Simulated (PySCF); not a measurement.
**C2H8GeO2: NMR shifts at several levels of theory**

Aim: compute the NMR shifts of C2H8GeO2 (`C[O][GeH2][O]C`) at several levels, and see how far they spread and what each costs.

Programs: PySCF 2.14.0, with density-fitted response routines of our own. Each step states its level of theory. These are calculated values for one molecule in the gas phase, unless marked as measured. Atoms count from 0, in the outputs and in this text.

## 1. Starting geometry

13 atoms, charge 0, multiplicity 1; geometry from: GFN2-xTB. The atoms were then displaced at random by about 0.01 Å, so the start is not that level's minimum.

Bonds of the start (Å): C0–O1 1.38, O1–Ge2 1.74, Ge2–O3 1.80, O3–C4 1.39, C0–H5 1.10, C0–H6 1.10, C0–H7 1.09, Ge2–H8 1.52, Ge2–H9 1.49, C4–H10 1.10, C4–H11 1.09, C4–H12 1.11.

## 2. Optimising the geometry at PBE0-D3(BJ)/def2-SVP

Job settings and geometry (Å):

```
{"job": {"xc": "PBE0", "basis": "def2-SVP", "d3": "d3bj", "grid": 1, "shake": 0.01, "kind": "geom"}, "charge": 0, "multiplicity": 1}
C     -1.953200     0.581520    -0.887160
O     -1.260810    -0.613010    -0.875620
Ge    -0.160200    -1.170340     0.350680
O      1.210450    -0.027800     0.572660
C      2.091930     0.410290    -0.410490
H     -1.331170     1.471380    -0.697340
H     -2.399910     0.706440    -1.886590
H     -2.760930     0.603820    -0.155550
H     -0.679540    -1.147630     1.776160
H      0.243810    -2.474500    -0.256750
H      2.632840     1.252860     0.043100
H      2.809160    -0.371220    -0.655480
H      1.563380     0.761340    -1.320910
```

The run is started by

```console
OMP_NUM_THREADS=1 python probes_run.py task.json out
```

The driver reads the jobs from task.json and runs them one after another.

What it wrote:

```text
step   0  E = -2307.52950332  max force = 0.021304
step   1  E = -2307.53430990  max force = 0.004293
step   2  E = -2307.53480041  max force = 0.001608
step   3  E = -2307.53499369  max force = 0.002128
step   4  E = -2307.53503508  max force = 0.001010
step   5  E = -2307.53506562  max force = 0.000558
step   6  E = -2307.53508700  max force = 0.001361
step   7  E = -2307.53511336  max force = 0.001933
step   8  E = -2307.53514259  max force = 0.001811
step   9  E = -2307.53516742  max force = 0.000799
step  10  E = -2307.53517234  max force = 0.000171
optimisation converged
```

Wall time 61 s (1 thread of Arm Neoverse V2, shared host); peak memory 0.54 GiB.

The steps of the relaxation:

```csv
step,energy from step 0 (eV),largest force component (eV/Å)
0,0.0000,1.0955
1,-0.1308,0.2208
2,-0.1441,0.0827
3,-0.1494,0.1094
4,-0.1505,0.0519
5,-0.1514,0.0287
6,-0.1519,0.0700
7,-0.1527,0.0994
8,-0.1535,0.0931
9,-0.1541,0.0411
10,-0.1543,0.0088
```

Distances of close pairs at the start and the end, largest changes first:

```csv
bond,before (Å),after (Å),change (Å)
Ge2–H9,1.494,1.534,+0.040
O1–Ge2,1.739,1.775,+0.035
Ge2–O3,1.798,1.775,-0.023
C0–O1,1.381,1.401,+0.021
C4–H11,1.089,1.107,+0.019
C0–H7,1.090,1.107,+0.017
Ge2–H8,1.517,1.534,+0.017
O3–C4,1.391,1.402,+0.011
```

The final coordinates are the input of the step that follows.

```csv
at the end point,value
"rotational constants (GHz, main isotopes)","4.558, 2.467, 1.833"
dipole moment (D),0.09
```

## 3. Shielding tensors: PBE0/6-31G*

Job settings and geometry (Å):

```
{"job": {"kind": "nmr", "xc": "PBE0", "basis": "6-31G*", "pop": true}, "charge": 0, "multiplicity": 1}
C     -1.910197     0.680581    -0.906256
O     -1.176926    -0.503723    -1.060480
Ge    -0.195616    -1.127918     0.280332
O      1.102222     0.027175     0.642431
C      2.085337     0.308162    -0.316607
H     -1.258615     1.565624    -0.785131
H     -2.524750     0.831979    -1.807666
H     -2.594338     0.646528    -0.036002
H     -1.016965    -1.189088     1.574927
H      0.378005    -2.446592    -0.254656
H      2.806815     1.016982     0.119438
H      2.646562    -0.595359    -0.624430
H      1.664021     0.768642    -1.229211
```

With the program's defaults for keys left out, this is: GIAO PBE0/6-31G* NMR shielding, non-relativistic, gas phase.

What it wrote:

```text
coarse grid: 47912 points
cycle   1  E = -2307.4991871705  dE = -1.757e-01  |g| = 9.541e-01  |ddm| = 3.205e+00
cycle   2  E = -2307.1794866146  dE =  3.197e-01  |g| = 1.604e+00  |ddm| = 2.186e+00
cycle   3  E = -2307.6634797882  dE = -4.840e-01  |g| = 8.003e-02  |ddm| = 1.497e+00
cycle   4  E = -2307.6643811087  dE = -9.013e-04  |g| = 4.169e-02  |ddm| = 7.458e-02
cycle   5  E = -2307.6645644935  dE = -1.834e-04  |g| = 5.932e-03  |ddm| = 2.562e-02
cycle   6  E = -2307.6645701509  dE = -5.657e-06  |g| = 7.489e-04  |ddm| = 5.197e-03
final grid: 100848 points
cycle   7  E = -2307.6645746457  dE = -2.969e-08  |g| = 7.484e-04  |ddm| = 1.451e-03
cycle   8  E = -2307.6645746154  dE =  3.026e-08  |g| = 8.440e-04  |ddm| = 1.226e-03
cycle   9  E = -2307.6645747774  dE = -1.620e-07  |g| = 3.882e-05  |ddm| = 6.329e-04
cycle  10  E = -2307.6645747776  dE = -2.146e-10  |g| = 1.525e-05  |ddm| = 3.832e-05
converged SCF energy = -2307.6645747776

GIAO shielding tensors (ppm)
atom      isotropic    diamagn.    paramagn.     s11        s22        s33       span
  0 C      141.657     243.660    -102.003    114.163    120.549    190.260     76.097
  1 O      302.735     385.427     -82.692    229.719    330.019    348.467    118.748
  2 Ge    1501.958    2758.601   -1256.643   1463.028   1472.221   1570.626    107.598
  3 O      302.563     387.160     -84.597    228.735    329.973    348.982    120.247
  4 C      141.932     242.992    -101.060    114.387    121.009    190.401     76.014
  5 H       28.251      29.435      -1.184     23.322     26.776     34.655     11.333
  6 H       28.294      28.218       0.076     24.234     25.971     34.675     10.441
  7 H       28.491      28.764      -0.273     24.486     26.022     34.964     10.479
  8 H       26.382      29.072      -2.690     19.921     21.410     37.816     17.895
  9 H       26.367      28.776      -2.409     19.905     21.376     37.819     17.914
 10 H       28.306      28.239       0.067     24.263     25.986     34.668     10.405
 11 H       28.490      28.352       0.138     24.472     26.009     34.990     10.518
 12 H       28.257      29.125      -0.868     23.264     26.854     34.652     11.388
```

Wall time 7.7 s (1 thread of Arm Neoverse V2, shared host); peak memory 0.58 GiB.

Shifts follow as δ = σ(reference) − σ, with reference shieldings (ppm) from runs at the same level and on the same kind of geometry: 1H TMS 31.96, 13C TMS 194.1, 17O H2O 324.2, 73Ge GeMe4 1541. The references are single molecules in the gas phase, so shifts against H2O, NH3, PH3, H3PO4 or CFCl3 are not on the usual liquid scales and can be off by tens of ppm. Atoms listed in one row are averaged.

```csv
atoms,environment,σ (ppm),δ (ppm)
"C0, C4",methyl carbon bonded to O,141.8,52.3
"H8, H9",hydrogen on a germanium bonded to 2 O,26.37,5.59
"H5, H6, H7, H10, H11, H12",hydrogen on a methyl carbon bonded to O,28.35,3.62
"O1, O3","oxygen bonded to C, Ge",302.6,21.5
Ge2,"germanium bonded to 2 O, 2 H",1502,39
```

Charges from the same density, by scheme (e):

```csv
atoms,Mulliken,IAO,Hirshfeld,ESP fit
"C0, C4",-0.25,-0.19,-0.03,-0.10
"O1, O3",-0.55,-0.60,-0.26,-0.36
Ge2,0.53,1.00,0.43,0.40
```

Mayer bond orders: C0–O1 0.91, O1–Ge2 0.99, Ge2–O3 1.00, O3–C4 0.91.

## 4. Shielding tensors: PBE0/def2-SVP

Settings changed since step 3:

```diff
@@ -1,2 +1,2 @@
-{"job": {"kind": "nmr", "xc": "PBE0", "basis": "6-31G*", "pop": true}, "charge": 0, "multiplicity": 1}
+{"job": {"kind": "nmr", "xc": "PBE0", "basis": "def2-SVP", "pop": true}, "charge": 0, "multiplicity": 1}
 C     -1.910197     0.680581    -0.906256
```

Level: GIAO PBE0/def2-SVP NMR shielding, non-relativistic, gas phase.

What it wrote:

```text
coarse grid: 47912 points
cycle   1  E = -2307.3676775415  dE = -2.169e-01  |g| = 9.387e-01  |ddm| = 3.459e+00
cycle   2  E = -2307.0619545194  dE =  3.057e-01  |g| = 1.570e+00  |ddm| = 2.278e+00
cycle   3  E = -2307.5263795246  dE = -4.644e-01  |g| = 8.144e-02  |ddm| = 1.575e+00
cycle   4  E = -2307.5273606908  dE = -9.812e-04  |g| = 3.977e-02  |ddm| = 8.220e-02
cycle   5  E = -2307.5275369486  dE = -1.763e-04  |g| = 5.825e-03  |ddm| = 2.878e-02
cycle   6  E = -2307.5275419514  dE = -5.003e-06  |g| = 7.687e-04  |ddm| = 5.077e-03
final grid: 100848 points
cycle   7  E = -2307.5275192923  dE = -2.585e-08  |g| = 7.763e-04  |ddm| = 1.579e-03
cycle   8  E = -2307.5275192607  dE =  3.156e-08  |g| = 8.660e-04  |ddm| = 1.355e-03
cycle   9  E = -2307.5275194351  dE = -1.743e-07  |g| = 2.585e-05  |ddm| = 7.051e-04
cycle  10  E = -2307.5275194351  dE = -8.640e-11  |g| = 9.702e-06  |ddm| = 2.476e-05
converged SCF energy = -2307.5275194351

GIAO shielding tensors (ppm)
atom      isotropic    diamagn.    paramagn.     s11        s22        s33       span
  0 C      141.962     241.564     -99.601    114.002    120.396    191.489     77.486
  1 O      310.652     394.400     -83.748    241.422    336.110    354.424    113.002
  2 Ge    1469.468    2757.267   -1287.799   1432.924   1444.040   1531.439     98.515
  3 O      310.398     395.051     -84.653    240.435    335.775    354.984    114.549
  4 C      142.237     240.796     -98.559    114.252    120.844    191.615     77.363
  5 H       27.747      30.995      -3.249     22.836     26.068     34.337     11.501
  6 H       27.705      27.756      -0.051     23.546     25.166     34.404     10.859
  7 H       28.033      29.258      -1.225     24.027     25.449     34.624     10.596
  8 H       26.268      29.690      -3.422     20.034     21.379     37.391     17.357
  9 H       26.253      29.255      -3.002     20.022     21.345     37.392     17.371
 10 H       27.717      28.131      -0.414     23.572     25.182     34.398     10.825
 11 H       28.029      28.515      -0.486     23.999     25.432     34.655     10.657
 12 H       27.755      30.445      -2.690     22.798     26.138     34.328     11.530
```

Wall time 8.9 s (1 thread of Arm Neoverse V2, shared host); peak memory 0.73 GiB.

In short: δ C0 51.6, O1 32.5, Ge2 -11, H8 5.08, H5 3.51 ppm (means over like atoms).

## 5. Shielding tensors: PBE0/def2-TZVP

Settings changed since step 4:

```diff
@@ -1,2 +1,2 @@
-{"job": {"kind": "nmr", "xc": "PBE0", "basis": "def2-SVP", "pop": true}, "charge": 0, "multiplicity": 1}
+{"job": {"kind": "nmr", "xc": "PBE0", "basis": "def2-TZVP", "pop": true}, "charge": 0, "multiplicity": 1}
 C     -1.910197     0.680581    -0.906256
```

Method: GIAO PBE0/def2-TZVP NMR shielding, non-relativistic, gas phase.

What it wrote:

```text
coarse grid: 47912 points
cycle   1  E = -2307.8723423204  dE = -1.744e-01  |g| = 1.135e+00  |ddm| = 2.534e+00
cycle   2  E = -2307.4777469395  dE =  3.946e-01  |g| = 1.881e+00  |ddm| = 1.822e+00
cycle   3  E = -2308.0564238688  dE = -5.787e-01  |g| = 1.595e-01  |ddm| = 1.338e+00
cycle   4  E = -2308.0598475778  dE = -3.424e-03  |g| = 6.107e-02  |ddm| = 1.067e-01
cycle   5  E = -2308.0602141190  dE = -3.665e-04  |g| = 7.904e-03  |ddm| = 3.448e-02
cycle   6  E = -2308.0602243695  dE = -1.025e-05  |g| = 1.602e-03  |ddm| = 6.343e-03
cycle   7  E = -2308.0602248804  dE = -5.108e-07  |g| = 5.615e-04  |ddm| = 1.275e-03
final grid: 100848 points
cycle   8  E = -2308.0602337493  dE = -8.884e-08  |g| = 6.347e-04  |ddm| = 2.245e-03
cycle   9  E = -2308.0602337222  dE =  2.713e-08  |g| = 7.194e-04  |ddm| = 7.974e-04
cycle  10  E = -2308.0602338431  dE = -1.209e-07  |g| = 4.803e-05  |ddm| = 4.276e-04
cycle  11  E = -2308.0602338434  dE = -3.038e-10  |g| = 1.483e-05  |ddm| = 3.250e-05
converged SCF energy = -2308.0602338434

GIAO shielding tensors (ppm)
atom      isotropic    diamagn.    paramagn.     s11        s22        s33       span
  0 C      131.907     243.605    -111.698    101.838    107.571    186.313     84.475
  1 O      305.651     385.995     -80.344    238.236    329.821    348.895    110.660
  2 Ge    1357.530    2762.276   -1404.746   1313.165   1328.757   1430.668    117.503
  3 O      305.509     388.048     -82.539    237.406    329.812    349.309    111.903
  4 C      132.192     242.516    -110.324    101.993    108.149    186.435     84.442
  5 H       27.761      30.327      -2.567     23.127     26.010     34.145     11.018
  6 H       27.776      28.478      -0.702     23.787     25.289     34.253     10.467
  7 H       28.042      29.496      -1.454     24.335     25.299     34.493     10.158
  8 H       26.076      29.236      -3.160     19.906     21.340     36.982     17.076
  9 H       26.061      28.906      -2.846     19.889     21.309     36.984     17.095
 10 H       27.789      28.537      -0.748     23.815     25.307     34.246     10.431
 11 H       28.039      28.935      -0.896     24.301     25.296     34.521     10.220
 12 H       27.765      29.816      -2.051     23.082     26.076     34.135     11.053
```

Run time: 21 s. Hardware: 1 thread of Arm Neoverse V2, shared host; peak memory 1 GiB.

Key values: δ C0 54.6, O1 27.0, Ge2 16, H8 5.41, H5 3.62 ppm (means over like atoms).

## 6. Nuclear shieldings: PBE0/cc-pVDZ

Settings changed since step 5:

```diff
@@ -1,2 +1,2 @@
-{"job": {"kind": "nmr", "xc": "PBE0", "basis": "def2-TZVP", "pop": true}, "charge": 0, "multiplicity": 1}
+{"job": {"kind": "nmr", "xc": "PBE0", "basis": "cc-pVDZ", "pop": true}, "charge": 0, "multiplicity": 1}
 C     -1.910197     0.680581    -0.906256
```

With the program's defaults for keys left out, this is: GIAO PBE0/cc-pVDZ NMR shielding, non-relativistic, gas phase.

What it wrote:

```text
coarse grid: 47912 points
cycle   1  E = -2307.7817782935  dE = -1.361e-01  |g| = 8.855e-01  |ddm| = 6.166e+00
cycle   2  E = -2307.4851624926  dE =  2.966e-01  |g| = 1.502e+00  |ddm| = 3.378e+00
cycle   3  E = -2307.9352428939  dE = -4.501e-01  |g| = 5.847e-02  |ddm| = 2.118e+00
cycle   4  E = -2307.9359155498  dE = -6.727e-04  |g| = 1.758e-02  |ddm| = 1.105e-01
cycle   5  E = -2307.9359787848  dE = -6.323e-05  |g| = 5.604e-03  |ddm| = 5.346e-02
cycle   6  E = -2307.9359862275  dE = -7.443e-06  |g| = 9.027e-04  |ddm| = 1.241e-02
final grid: 100848 points
cycle   7  E = -2307.9359654025  dE = -2.996e-08  |g| = 8.922e-04  |ddm| = 3.477e-03
cycle   8  E = -2307.9359653677  dE =  3.488e-08  |g| = 9.764e-04  |ddm| = 3.180e-03
cycle   9  E = -2307.9359655983  dE = -2.306e-07  |g| = 6.697e-05  |ddm| = 1.634e-03
cycle  10  E = -2307.9359655992  dE = -8.722e-10  |g| = 1.770e-05  |ddm| = 1.188e-04
converged SCF energy = -2307.9359655992

GIAO shielding tensors (ppm)
atom      isotropic    diamagn.    paramagn.     s11        s22        s33       span
  0 C      144.369     242.584     -98.216    115.857    122.325    194.924     79.067
  1 O      307.969     390.959     -82.990    241.326    331.648    350.934    109.609
  2 Ge    1537.468    2758.098   -1220.630   1498.257   1510.831   1603.315    105.058
  3 O      307.743     390.906     -83.163    240.386    331.440    351.403    111.017
  4 C      144.650     241.790     -97.140    116.082    122.811    195.056     78.973
  5 H       27.579      30.984      -3.405     22.650     25.853     34.234     11.584
  6 H       27.597      27.844      -0.247     23.472     25.046     34.272     10.800
  7 H       27.901      29.382      -1.481     23.935     25.258     34.511     10.576
  8 H       26.197      29.804      -3.607     19.902     21.286     37.403     17.501
  9 H       26.182      29.414      -3.232     19.892     21.251     37.403     17.511
 10 H       27.609      28.262      -0.654     23.500     25.060     34.267     10.767
 11 H       27.895      28.690      -0.795     23.895     25.253     34.537     10.642
 12 H       27.585      30.468      -2.883     22.610     25.913     34.233     11.624
```

Wall time 9.6 s (1 thread of Arm Neoverse V2, shared host); peak memory 0.7 GiB.

In short: δ C0 52.2, O1 35.5, Ge2 6, H8 5.10, H5 3.60 ppm (means over like atoms).

## 7. NMR shieldings: PBE0/cc-pVTZ

Settings changed since step 6:

```diff
@@ -1,2 +1,2 @@
-{"job": {"kind": "nmr", "xc": "PBE0", "basis": "cc-pVDZ", "pop": true}, "charge": 0, "multiplicity": 1}
+{"job": {"kind": "nmr", "xc": "PBE0", "basis": "cc-pVTZ", "pop": true}, "charge": 0, "multiplicity": 1}
 C     -1.910197     0.680581    -0.906256
```

Level: GIAO PBE0/cc-pVTZ NMR shielding, non-relativistic, gas phase.

What it wrote:

```text
coarse grid: 47912 points
cycle   1  E = -2307.9145590892  dE = -1.763e-01  |g| = 1.027e+00  |ddm| = 6.604e+00
cycle   2  E = -2307.5447018355  dE =  3.699e-01  |g| = 1.741e+00  |ddm| = 2.958e+00
cycle   3  E = -2308.0881410702  dE = -5.434e-01  |g| = 1.228e-01  |ddm| = 1.982e+00
cycle   4  E = -2308.0903170460  dE = -2.176e-03  |g| = 4.525e-02  |ddm| = 1.744e-01
cycle   5  E = -2308.0905531189  dE = -2.361e-04  |g| = 7.718e-03  |ddm| = 5.365e-02
cycle   6  E = -2308.0905637760  dE = -1.066e-05  |g| = 1.589e-03  |ddm| = 9.736e-03
cycle   7  E = -2308.0905642895  dE = -5.135e-07  |g| = 5.115e-04  |ddm| = 3.072e-03
final grid: 100848 points
cycle   8  E = -2308.0906340554  dE = -1.068e-07  |g| = 5.443e-04  |ddm| = 3.466e-03
cycle   9  E = -2308.0906340393  dE =  1.614e-08  |g| = 6.031e-04  |ddm| = 1.858e-03
cycle  10  E = -2308.0906341233  dE = -8.408e-08  |g| = 4.334e-05  |ddm| = 9.719e-04
cycle  11  E = -2308.0906341236  dE = -2.574e-10  |g| = 1.544e-05  |ddm| = 5.578e-05
converged SCF energy = -2308.0906341236

GIAO shielding tensors (ppm)
atom      isotropic    diamagn.    paramagn.     s11        s22        s33       span
  0 C      133.005     239.085    -106.080    103.630    109.252    186.133     82.503
  1 O      306.741     384.881     -78.140    237.551    331.333    351.340    113.789
  2 Ge    1395.118    2757.100   -1361.982   1347.816   1367.369   1470.169    122.353
  3 O      306.609     385.973     -79.364    236.711    331.409    351.706    114.995
  4 C      133.291     238.079    -104.788    103.801    109.813    186.258     82.457
  5 H       27.556      30.034      -2.478     22.862     25.849     33.958     11.096
  6 H       27.581      28.466      -0.885     23.559     25.052     34.133     10.574
  7 H       27.836      29.210      -1.373     24.060     25.118     34.331     10.271
  8 H       26.052      29.453      -3.401     19.885     21.318     36.953     17.068
  9 H       26.039      29.047      -3.009     19.873     21.287     36.955     17.083
 10 H       27.594      28.453      -0.860     23.584     25.070     34.127     10.543
 11 H       27.833      28.754      -0.921     24.023     25.113     34.363     10.341
 12 H       27.559      29.632      -2.073     22.817     25.914     33.946     11.129
```

It took 30 s on 1 thread of Arm Neoverse V2, shared host; peak memory 1.1 GiB.

Key values: δ C0 54.1, O1 28.2, Ge2 20, H8 5.25, H5 3.63 ppm (means over like atoms).

## 8. NMR shieldings: PBE0/aug-cc-pVDZ

Settings changed since step 7:

```diff
@@ -1,2 +1,2 @@
-{"job": {"kind": "nmr", "xc": "PBE0", "basis": "cc-pVTZ", "pop": true}, "charge": 0, "multiplicity": 1}
+{"job": {"kind": "nmr", "xc": "PBE0", "basis": "aug-cc-pVDZ", "pop": true}, "charge": 0, "multiplicity": 1}
 C     -1.910197     0.680581    -0.906256
```

With the program's defaults for keys left out, this is: GIAO PBE0/aug-cc-pVDZ NMR shielding, non-relativistic, gas phase.

What it wrote:

```text
coarse grid: 47912 points
cycle   1  E = -2307.8079711482  dE = -1.550e-01  |g| = 8.795e-01  |ddm| = 7.319e+00
cycle   2  E = -2307.4775106951  dE =  3.305e-01  |g| = 1.553e+00  |ddm| = 3.373e+00
cycle   3  E = -2307.9583528268  dE = -4.808e-01  |g| = 7.147e-02  |ddm| = 2.095e+00
cycle   4  E = -2307.9593103309  dE = -9.575e-04  |g| = 2.425e-02  |ddm| = 2.222e-01
cycle   5  E = -2307.9594320282  dE = -1.217e-04  |g| = 5.903e-03  |ddm| = 7.364e-02
cycle   6  E = -2307.9594400187  dE = -7.990e-06  |g| = 1.130e-03  |ddm| = 1.288e-02
final grid: 100848 points
cycle   7  E = -2307.9594228841  dE = -4.322e-08  |g| = 1.183e-03  |ddm| = 7.754e-03
cycle   8  E = -2307.9594228056  dE =  7.854e-08  |g| = 1.318e-03  |ddm| = 4.315e-03
cycle   9  E = -2307.9594232279  dE = -4.223e-07  |g| = 5.062e-05  |ddm| = 2.258e-03
cycle  10  E = -2307.9594232285  dE = -5.457e-10  |g| = 1.509e-05  |ddm| = 1.187e-04
converged SCF energy = -2307.9594232285

GIAO shielding tensors (ppm)
atom      isotropic    diamagn.    paramagn.     s11        s22        s33       span
  0 C      143.071     198.347     -55.276    114.072    119.599    195.543     81.471
  1 O      308.574     371.368     -62.794    244.914    331.977    348.830    103.916
  2 Ge    1521.054    2749.515   -1228.461   1485.090   1489.627   1588.446    103.356
  3 O      308.420     375.877     -67.457    244.206    331.766    349.287    105.081
  4 C      143.350     197.505     -54.156    114.180    120.202    195.667     81.488
  5 H       27.541      25.443       2.098     22.791     25.856     33.977     11.186
  6 H       27.614      30.484      -2.870     23.577     25.173     34.090     10.513
  7 H       27.807      26.707       1.099     23.948     25.069     34.403     10.455
  8 H       25.924      24.325       1.599     19.643     21.141     36.987     17.344
  9 H       25.906      23.990       1.915     19.625     21.105     36.987     17.362
 10 H       27.625      30.280      -2.655     23.599     25.194     34.081     10.482
 11 H       27.806      27.113       0.693     23.920     25.069     34.429     10.509
 12 H       27.544      25.683       1.860     22.744     25.924     33.964     11.221
```

Wall time 18 s (1 thread of Arm Neoverse V2, shared host); peak memory 0.97 GiB.

This run: δ C0 51.9, O1 27.4, Ge2 -7, H8 5.48, H5 3.74 ppm (means over like atoms).

(Continued in part 2 of 2.)
